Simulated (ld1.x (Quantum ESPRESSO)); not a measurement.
# A TM potential for astatine, from input to tests

Task: generate the file, and judge it by its errors in other configurations, its logarithmic derivatives, its ghosts and its cutoff.

Program: ld1.x (Quantum ESPRESSO) 7.5. Reference atom: PBEsol, scalar-relativistic, spherical and spin-unpolarised. All values are calculated.

## (1) The design

The settings as typed:

```json
{
 "element": "astatine (At, Z = 85)",
 "type": "norm-conserving Troullier–Martins (Kleinman–Bylander form)",
 "frozen core": "[Xe] 4f14",
 "valence charge": "17",
 "reference configuration": "5d10 6s2 6p5",
 "partial waves": "6s (bound): rc 1.45 bohr; 6p (bound): rc 1.65 bohr; 5d (bound): rc 1.55 bohr",
 "local potential": "the d channel",
 "core correction": "Bessel-smoothed model core, default radius (core density twice the valence density)"
}
```

An earlier all-electron run gives the scale for the radii.

All-electron outer shells of the reference configuration (PBEsol, scalar-relativistic, ld1.x):

```csv
shell,level (eV),outermost node (bohr),outermost maximum (bohr)
5s,-186.52,0.43,0.74
5p,-116.78,0.46,0.81
5d,-39.60,0.49,0.97
6s,-19.43,0.93,1.70
6p,-6.69,1.07,2.16
```

## (2) Generating the potential

At.in reads:

```
 &input
   title='At', zed=85., rel=1, dft='PBESOL', iswitch=3,
   config='[Xe] 4f14 5d10 6s2 6p5',
   nld=3, rlderiv=1.80, eminld=-5.0, emaxld=5.0, deld=0.02
 /
 &inputp
   pseudotype=2, tm=.true., lloc=2,
   nlcc=.true., new_core_ps=.true.,
   file_pseudopw='At.UPF', file_wfcaegen='ae.wfc', file_wfcncgen='nc.wfc', file_beta='beta', file_chi='chi'
 /
3
6S  1  0   2.00   0.00  1.45  1.45  0.0
6P  2  1   5.00   0.00  1.65  1.65  0.0
5D  3  2  10.00   0.00  1.55  1.55  0.0
 &test
   configts(1)='5d10 6s2 6p5'
 /
```

Run with:

```console
$ ld1.x < At.in > At.out
```

The output, At.out (without the banner and most projector matrices):

```text
     Program LD1 v.7.5
     --------------------------- All-electron run ----------------------------

     At
     scalar relativistic calculation

     atomic number is 85.00
     dft =PBESOL   lsd =0 sic =0 latt =0  beta=0.20 tr2=1.0E-14
     Exchange-correlation= PBESOL
                           (   1   4  10   8   0   0   0)
     mesh =1285 r(mesh) = 100.21809 a.u. xmin = -7.00 dx = 0.01250
     1 Ry =  13.60569312 eV, c = 137.03599908

     n l     nl                  e(Ry)          e(Ha)          e(eV)
     1 0     1S 1( 2.00)     -7049.4427     -3524.7214    -95912.5543
     2 0     2S 1( 2.00)     -1278.0013      -639.0006    -17388.0934
     2 1     2P 1( 6.00)     -1086.6830      -543.3415    -14785.0760
     3 0     3S 1( 2.00)      -311.8023      -155.9012     -4242.2871
     3 1     3P 1( 6.00)      -257.5486      -128.7743     -3504.1267
     4 0     4S 1( 2.00)       -73.4093       -36.7046      -998.7842
     4 1     4P 1( 6.00)       -55.6473       -27.8237      -757.1203
     3 2     3D 1(10.00)      -204.8245      -102.4123     -2786.7799
     5 0     5S 1( 2.00)       -13.7091        -6.8546      -186.5224
     5 1     5P 1( 6.00)        -8.5830        -4.2915      -116.7780
     4 2     4D 1(10.00)       -35.9031       -17.9515      -488.4862
     4 3     4F 1(14.00)       -14.2974        -7.1487      -194.5256
     5 2     5D 1(10.00)        -2.9104        -1.4552       -39.5984
     6 0     6S 1( 2.00)        -1.4284        -0.7142       -19.4349
     6 1     6P 1( 5.00)        -0.4919        -0.2459        -6.6926

     final scf error:  9.3E-16 reached in  26 iterations

     Etot =  -45723.986014 Ry,  -22861.993007 Ha, -622106.522073 eV

     Ekin =   52269.747778 Ry,   26134.873889 Ha,  711166.147889 eV
     Encl = -114619.253969 Ry,  -57309.626984 Ha,-1559474.395487 eV
     Eh   =   17435.968351 Ry,    8717.984175 Ha,  237228.434682 eV
     Exc  =    -810.448175 Ry,    -405.224087 Ha,  -11026.709157 eV

     normalization and overlap integrals

     s(1S/1S) =  1.000000  <r> =   0.0153  <r2> =    0.0003  r(max) =   0.0093
     s(2S/2S) =  1.000000  <r> =   0.0643  <r2> =    0.0049  r(max) =   0.0541
     s(2P/2P) =  1.000000  <r> =   0.0588  <r2> =    0.0042  r(max) =   0.0454
     s(3S/3S) =  1.000000  <r> =   0.1659  <r2> =    0.0315  r(max) =   0.1526
     s(3P/3P) =  1.000000  <r> =   0.1685  <r2> =    0.0330  r(max) =   0.1545
     s(4S/4S) =  1.000000  <r> =   0.3633  <r2> =    0.1489  r(max) =   0.3438
     s(4P/4P) =  1.000000  <r> =   0.3886  <r2> =    0.1714  r(max) =   0.3614
     s(3D/3D) =  1.000000  <r> =   0.1528  <r2> =    0.0273  r(max) =   0.1249
     s(5S/5S) =  1.000000  <r> =   0.7883  <r2> =    0.6953  r(max) =   0.7370
     s(5P/5P) =  1.000000  <r> =   0.8950  <r2> =    0.9012  r(max) =   0.8145
     s(4D/4D) =  1.000000  <r> =   0.4065  <r2> =    0.1905  r(max) =   0.3706
     s(4F/4F) =  1.000000  <r> =   0.4178  <r2> =    0.2072  r(max) =   0.3270
     s(5D/5D) =  1.000000  <r> =   1.1231  <r2> =    1.4490  r(max) =   0.9703
     s(6S/6S) =  1.000000  <r> =   1.9516  <r2> =    4.2950  r(max) =   1.7029
     s(6P/6P) =  1.000000  <r> =   2.6279  <r2> =    7.9396  r(max) =   2.1594

     ------------------------ End of All-electron run ------------------------

     --------------------- Generating NC pseudopotential ---------------------

      Generating local pot.: lloc=2, matching radius rcloc =   1.5500

      Computing core charge for nlcc:

       r > 0.78 : true rho core
      Core charge pseudized with two Bessel functions
      Integrated core pseudo-charge :  22.66

      Wfc   6S  rcut= 1.466  Using Troullier-Martins method

      Wfc   6P  rcut= 1.661  Using Troullier-Martins method

     ------------------- End of pseudopotential generation -------------------

     [... the all-electron block is printed once more ...]


     Computing logarithmic derivative in   1.80150
     Computing logarithmic derivative in   1.80150
     Computing the partial wave expansion
     R is outside the sphere for l=    0 j= 0.00
     R is outside the sphere for l=    1 j= 0.00
       no projector for channel:   2

     ---------------------- Testing the pseudopotential ----------------------

     At
     scalar relativistic calculation

     atomic number is 85.00   valence charge is 17.00
     dft =PBESOL   lsd =0 sic =0 latt =0  beta=0.20 tr2=1.0E-14
     mesh =1285 r(mesh) = 100.21809 xmin = -7.00 dx = 0.01250

     n l     nl             e AE (Ry)        e PS (Ry)    De AE-PS (Ry)
     3 2     5D   1(10.00)       -2.91043       -2.91045        0.00002
     1 0     6S   1( 2.00)       -1.42844       -1.42844       -0.00000
     2 1     6P   1( 5.00)       -0.49190       -0.49188       -0.00001

     eps = 7.8E-15  iter = 17

     Etot =  -45723.986014 Ry,  -22861.993007 Ha, -622106.522073 eV
     Etotps =  -262.029049 Ry,    -131.014525 Ha,   -3565.086831 eV

     Ekin =      97.383800 Ry,      48.691900 Ha,    1324.974100 eV
     Encl =    -433.234560 Ry,    -216.617280 Ha,   -5894.456473 eV
     Ehrt =     162.393042 Ry,      81.196521 Ha,    2209.469898 eV
     Ecxc =     -96.174078 Ry,     -48.087039 Ha,   -1308.514990 eV
     (Ecc =     -68.905199 Ry,     -34.452600 Ha,    -937.502995 eV)
     Epseu=       7.602746 Ry,       3.801373 Ha,     103.440634 eV

     ---------------------- End of pseudopotential test ----------------------
```

Run time: 2.2 s. Hardware: 1 thread of Neoverse-V2, shared host. (Generation and the later configuration tests together.)

Partial waves on a coarse radial grid (AE all-electron, PS pseudo):

```
r (bohr)    5d AE   5d PS    6s AE   6s PS
   0.082   0.3753  0.0031  -0.0727  0.0464
   0.165   0.0656  0.0246  -0.0908  0.0911
   0.248  -0.4453  0.0790   0.2539  0.1315
   0.330  -0.5552  0.1719   0.2429  0.1656
   0.413  -0.3321  0.3034  -0.0087  0.1933
   0.495   0.0232  0.4598  -0.2643  0.2143
   0.578   0.3826  0.6278  -0.4147  0.2310
   0.660   0.6730  0.7842  -0.4380  0.2456
   0.742   0.8800  0.9143  -0.3616  0.2618
   0.825   1.0084  1.0079  -0.2198  0.2838
   0.908   1.0686  1.0584  -0.0467  0.3156
   0.990   1.0774  1.0682   0.1300  0.3603
   1.072   1.0503  1.0449   0.2964  0.4206
   1.155   0.9986  0.9962   0.4449  0.4971
   1.238   0.9321  0.9313   0.5687  0.5837
   1.320   0.8589  0.8588   0.6660  0.6682
   1.402   0.7832  0.7832   0.7395  0.7396
   1.485   0.7074  0.7074   0.7920  0.7920
   1.568   0.6348  0.6348   0.8249  0.8249
   1.650   0.5673  0.5673   0.8413  0.8413
   1.733   0.5041  0.5041   0.8443  0.8443
   1.815   0.4470  0.4470   0.8364  0.8364
   1.898   0.3947  0.3947   0.8195  0.8195
   1.980   0.3481  0.3481   0.7962  0.7962
   2.062   0.3064  0.3064   0.7679  0.7679
   2.145   0.2689  0.2689   0.7355  0.7355
```

## (3) Testing the new file in other configurations

At.test.in reads:

```
 &input
   title='At', zed=85., rel=1, dft='PBESOL', iswitch=2,
   config='[Xe] 4f14 5d10 6s2 6p5'
 /
 &test
   file_pseudo='At.UPF', nconf=8,
   configts(1)='5d10 6s2 6p5',
   configts(2)='5d10 6s2 6p4',
   configts(3)='5d10 6s2 6p3',
   configts(4)='5d10 6s2 6p2',
   configts(5)='5d9 6s2 6p6',
   configts(6)='5d10 6s2 6p1',
   configts(7)='5d10 6s1 6p6',
   configts(8)='5d10 6s1 6p5'
 /
```

Run with:

```console
$ ld1.x < At.test.in > At.test.out
```

At.test.out, the pseudopotential blocks:

```text
     ---------------------- Testing the pseudopotential ----------------------

     At
     scalar relativistic calculation

     atomic number is 85.00   valence charge is 17.00
     dft =PBESOL   lsd =0 sic =0 latt =0  beta=0.20 tr2=1.0E-14
     mesh =1285 r(mesh) = 100.21809 xmin = -7.00 dx = 0.01250

     n l     nl             e AE (Ry)        e PS (Ry)    De AE-PS (Ry)
     3 2     5D   1(10.00)       -2.91043       -2.91045        0.00002
     1 0     6S   1( 2.00)       -1.42844       -1.42844       -0.00000
     2 1     6P   1( 5.00)       -0.49190       -0.49188       -0.00001

     eps = 7.9E-15  iter = 17

     Etot =  -45723.986014 Ry,  -22861.993007 Ha, -622106.522073 eV
     Etotps =  -262.029049 Ry,    -131.014525 Ha,   -3565.086832 eV

     Ekin =      97.383800 Ry,      48.691900 Ha,    1324.974099 eV
     Encl =    -433.234560 Ry,    -216.617280 Ha,   -5894.456472 eV
     Ehrt =     162.393042 Ry,      81.196521 Ha,    2209.469898 eV
     Ecxc =     -96.174078 Ry,     -48.087039 Ha,   -1308.514990 eV
     (Ecc =     -68.905199 Ry,     -34.452600 Ha,    -937.502995 eV)
     Epseu=       7.602746 Ry,       3.801373 Ha,     103.440634 eV

     ---------------------- End of pseudopotential test ----------------------

     ---------------------- Testing the pseudopotential ----------------------

     At
     [...]
     n l     nl             e AE (Ry)        e PS (Ry)    De AE-PS (Ry)
     3 2     5D   1(10.00)       -3.56986       -3.57672        0.00686  !
     1 0     6S   1( 2.00)       -2.05400       -2.05660        0.00261
     2 1     6P   1( 4.00)       -1.06659       -1.06789        0.00130

     eps = 5.6E-15  iter = 17

     Etot =  -45723.212856 Ry,  -22861.606428 Ha, -622096.002716 eV
     Etotps =  -261.254891 Ry,    -130.627445 Ha,   -3554.553869 eV
     dEtot_ae =       0.773159 Ry
     dEtot_ps =       0.774158 Ry,   Delta E=      -0.001000 Ry

     [...]
     ---------------------- End of pseudopotential test ----------------------

     ---------------------- Testing the pseudopotential ----------------------

     At
     [...]
     n l     nl             e AE (Ry)        e PS (Ry)    De AE-PS (Ry)
     3 2     5D   1(10.00)       -4.31064       -4.32218        0.01154  !
     1 0     6S   1( 2.00)       -2.74430       -2.74937        0.00508  !
     2 1     6P   1( 3.00)       -1.70040       -1.70270        0.00230

     eps = 1.6E-15  iter = 19

     Etot =  -45721.834306 Ry,  -22860.917153 Ha, -622077.246594 eV
     Etotps =  -259.873773 Ry,    -129.936886 Ha,   -3535.762802 eV
     dEtot_ae =       2.151708 Ry
     dEtot_ps =       2.155276 Ry,   Delta E=      -0.003568 Ry

     [...]
     ---------------------- End of pseudopotential test ----------------------

     ---------------------- Testing the pseudopotential ----------------------

     At
     [...]
     n l     nl             e AE (Ry)        e PS (Ry)    De AE-PS (Ry)
     3 2     5D   1(10.00)       -5.11692       -5.12836        0.01145  !
     1 0     6S   1( 2.00)       -3.48403       -3.49020        0.00617  !
     2 1     6P   1( 2.00)       -2.37958       -2.38130        0.00172

     eps = 6.6E-15  iter = 19

     Etot =  -45719.798698 Ry,  -22859.899349 Ha, -622049.550731 eV
     Etotps =  -257.834926 Ry,    -128.917463 Ha,   -3508.022878 eV
     dEtot_ae =       4.187316 Ry
     dEtot_ps =       4.194123 Ry,   Delta E=      -0.006807 Ry

     [...]
     ---------------------- End of pseudopotential test ----------------------

     ---------------------- Testing the pseudopotential ----------------------

     At
     [...]
     n l     nl             e AE (Ry)        e PS (Ry)    De AE-PS (Ry)
     3 2     5D   1( 9.00)       -3.24844       -3.31920        0.07076  !
     1 0     6S   1( 2.00)       -1.56703       -1.58406        0.01702  !
     2 1     6P   1( 6.00)       -0.56314       -0.56711        0.00397

     eps = 3.2E-15  iter = 11

     Etot =  -45721.435196 Ry,  -22860.717598 Ha, -622071.816418 eV
     Etotps =  -259.444680 Ry,    -129.722340 Ha,   -3529.924705 eV
     dEtot_ae =       2.550819 Ry
     dEtot_ps =       2.584369 Ry,   Delta E=      -0.033550 Ry

     [...]
     ---------------------- End of pseudopotential test ----------------------

     ---------------------- Testing the pseudopotential ----------------------

     At
     [...]
     n l     nl             e AE (Ry)        e PS (Ry)    De AE-PS (Ry)
     3 2     5D   1(10.00)       -5.97875       -5.98339        0.00464
     1 0     6S   1( 2.00)       -4.26301       -4.26775        0.00474
     2 1     6P   1( 1.00)       -3.09449       -3.09270       -0.00179

     eps = 8.7E-15  iter = 19

     Etot =  -45717.065710 Ry,  -22858.532855 Ha, -622012.366531 eV
     Etotps =  -255.100258 Ry,    -127.550129 Ha,   -3470.815829 eV
     dEtot_ae =       6.920305 Ry
     dEtot_ps =       6.928791 Ry,   Delta E=      -0.008486 Ry

     [...]
     ---------------------- End of pseudopotential test ----------------------

     ---------------------- Testing the pseudopotential ----------------------

     At
     [...]
     n l     nl             e AE (Ry)        e PS (Ry)    De AE-PS (Ry)
     3 2     5D   1(10.00)       -3.02396       -3.03579        0.01184  !
     1 0     6S   1( 1.00)       -1.49801       -1.50154        0.00353
     2 1     6P   1( 6.00)       -0.53752       -0.53883        0.00131

     eps = 7.2E-15  iter = 17

     Etot =  -45723.037546 Ry,  -22861.518773 Ha, -622093.617496 eV
     Etotps =  -261.079380 Ry,    -130.539690 Ha,   -3552.165927 eV
     dEtot_ae =       0.948469 Ry
     dEtot_ps =       0.949669 Ry,   Delta E=      -0.001200 Ry

     [...]
     ---------------------- End of pseudopotential test ----------------------

     ---------------------- Testing the pseudopotential ----------------------

     At
     [...]
     n l     nl             e AE (Ry)        e PS (Ry)    De AE-PS (Ry)
     3 2     5D   1(10.00)       -3.68731       -3.70667        0.01936  !
     1 0     6S   1( 1.00)       -2.12771       -2.13447        0.00676  !
     2 1     6P   1( 5.00)       -1.11918       -1.12208        0.00289

     eps = 5.4E-15  iter = 12

     Etot =  -45722.214981 Ry,  -22861.107491 Ha, -622082.425939 eV
     Etotps =  -260.254336 Ry,    -130.127168 Ha,   -3540.940630 eV
     dEtot_ae =       1.771033 Ry
     dEtot_ps =       1.774713 Ry,   Delta E=      -0.003680 Ry

     [...]
     ---------------------- End of pseudopotential test ----------------------
```

Energies count from the reference configuration 5d10 6s2 6p5; the error is all-electron less pseudo. The frozen-core shift comes from a second all-electron run, not shown, with the core orbitals held at their reference shape; it is that run's ΔE less the relaxed one.

```tsv
valence configuration	charge	ΔE all-electron (eV)	error AE − PS (meV)	frozen-core shift (meV)
5d10 6s2 6p4	+1	10.519	-14	+4.3
5d10 6s2 6p3	+2	29.275	-49	+13
5d10 6s2 6p2	+3	56.971	-93	+28
5d9 6s2 6p6	0	34.706	-456	+86
5d10 6s2 6p1	+4	94.156	-115	+51
5d10 6s1 6p6	0	12.905	-16	+1.7
5d10 6s1 6p5	+1	24.096	-50	+6.6
```

## (4) Logarithmic derivatives

Taken from the files of the generation run. The phase is arctan(r·u′/u) with u = r·R, unwrapped, with energies in Ry. A pole is an energy at which the radial function vanishes at the test radius. The pseudo phase is shifted by a multiple of π to meet the all-electron one at the reference energy. Levels narrower than the energy grid can be missing from the poles. The last column is the largest difference on the grid between −1 and +1 Ry.

```tsv
channel	radius (bohr)	reference (Ry)	poles AE	poles PS	window around the reference with phases within 0.05 rad (Ry)	largest difference near zero (rad)
s	1.80	-1.43	4.24	3.78	the whole range	0.005
p	1.80	-0.49	none	-2.01	-1.5 to 0.5	0.097
d	1.80	-2.91	-2.08	-2.08	below 3.4	0.005
```

Phases (rad) along the scan:

```
E (Ry)    p AE    p PS    d AE    d PS
 -5.00   1.316   4.403   1.192   1.191
 -4.48   1.295   4.379   1.098   1.097
 -3.96   1.271   4.350   0.868   0.866
 -3.44   1.242   4.310  -0.052  -0.055
 -2.92   1.207   4.250  -1.201  -1.201
 -2.40   1.162   4.093  -1.492  -1.492
 -1.88   1.104   1.288  -1.605  -1.605
 -1.36   1.022   1.053  -1.669  -1.670
 -0.84   0.903   0.907  -1.716  -1.717
 -0.32   0.718   0.720  -1.754  -1.756
  0.20   0.420   0.443  -1.790  -1.794
  0.72  -0.021   0.052  -1.828  -1.833
  1.24  -0.494  -0.383  -1.870  -1.877
  1.76  -0.842  -0.733  -1.920  -1.930
  2.28  -1.059  -0.968  -1.984  -2.000
  2.80  -1.196  -1.122  -2.071  -2.096
  3.32  -1.289  -1.226  -2.197  -2.241
  3.84  -1.354  -1.302  -2.394  -2.476
  4.36  -1.403  -1.358  -2.715  -2.862
  4.88  -1.442  -1.402  -3.185  -3.380
```

## (5) Plane-wave convergence, by spherical Bessel functions

This step uses the generator's waves and projectors in a separate script. Basis: spherical Bessel functions vanishing at 20 bohr, q² up to the cutoff; potential fixed at the reference.

All-electron valence levels (Ry): 6s -1.4284, 6p -0.4919, 5d -2.9104. The lowest levels of each channel (Ry) by cutoff; the last column sums, over occupied levels, occupation times the distance from the level at 400 Ry. A positive value at high cutoff is not a bound level.

```
cutoff (Ry)     s #1     s #2     p #1     p #2     d #1    f #1  Σ f·Δε (mRy)
          8  -1.3504  -0.0394  -0.4504   0.0298  -0.4455  0.1143       25013.1
         15  -2.7169  -1.0630  -0.5094   0.0277  -1.3439  0.1143       16483.7
         21  -5.6940  -1.3326  -0.5358   0.0268  -2.0851  0.1143        8664.8
         35  -7.7305  -1.4169  -1.5979  -0.4787  -2.7490  0.1142        1703.5
         45  -7.9040  -1.4204  -2.0146  -0.4906  -2.8747  0.1142         380.1
         60  -7.9127  -1.4242  -2.0779  -0.4910  -2.9088  0.1142          29.1
         80  -7.9204  -1.4268  -2.0791  -0.4911  -2.9102  0.1142           9.3
        110  -7.9212  -1.4277  -2.0797  -0.4917  -2.9104  0.1142           3.1
        140  -7.9215  -1.4280  -2.0804  -0.4917  -2.9104  0.1142           1.6
        160  -7.9219  -1.4282  -2.0810  -0.4918  -2.9104  0.1142           0.7
        200  -7.9222  -1.4284  -2.0810  -0.4919  -2.9104  0.1142           0.3
        400  -7.9224  -1.4284  -2.0811  -0.4919  -2.9104  0.1142           0.0
```

The sum stays within 10 mRy from 80 Ry and within 1 mRy from 160 Ry. The sum leaves out empty levels, which can need more. Ghost test: ghost states, bound below the all-electron valence or empty levels of the same l: s at -107.8 eV, p at -28.3 eV.

## (6) What came out

| quantity | value |
| --- | --- |
| cutoffs for 10 and 1 mRy, occupied levels | 80 Ry and 160 Ry |
| bound ghosts | s at -107.79 eV, p at -28.32 eV |
| largest test error (AE − PS) | -456 meV, for 5d9 6s2 6p6 |
| largest phase difference near zero energy, channels read | 0.097 rad |

A bound ghost (s, p) makes it unfit for use: electrons can fall into a state that the atom doesn't have. The worst unpolarised test, 5d9 6s2 6p6, is off by 456 meV on 34.7 eV; by total energies transferability rates as poor. Freezing the core alone would shift it much less, so the error comes from the pseudisation. It counts as hard, with 80 Ry needed at the looser tolerance. The slowest occupied level is 6s: taken alone it needs 110 Ry to come within 1 mRy, against 70 Ry for 5d. Near zero energy the largest phase difference among the channels read is 0.10 rad, in the p channel. The pseudo curves have a pole with no partner nearby in the atom's: p at -2.01 Ry. All of this concerns the isolated atom, not yet a solid.
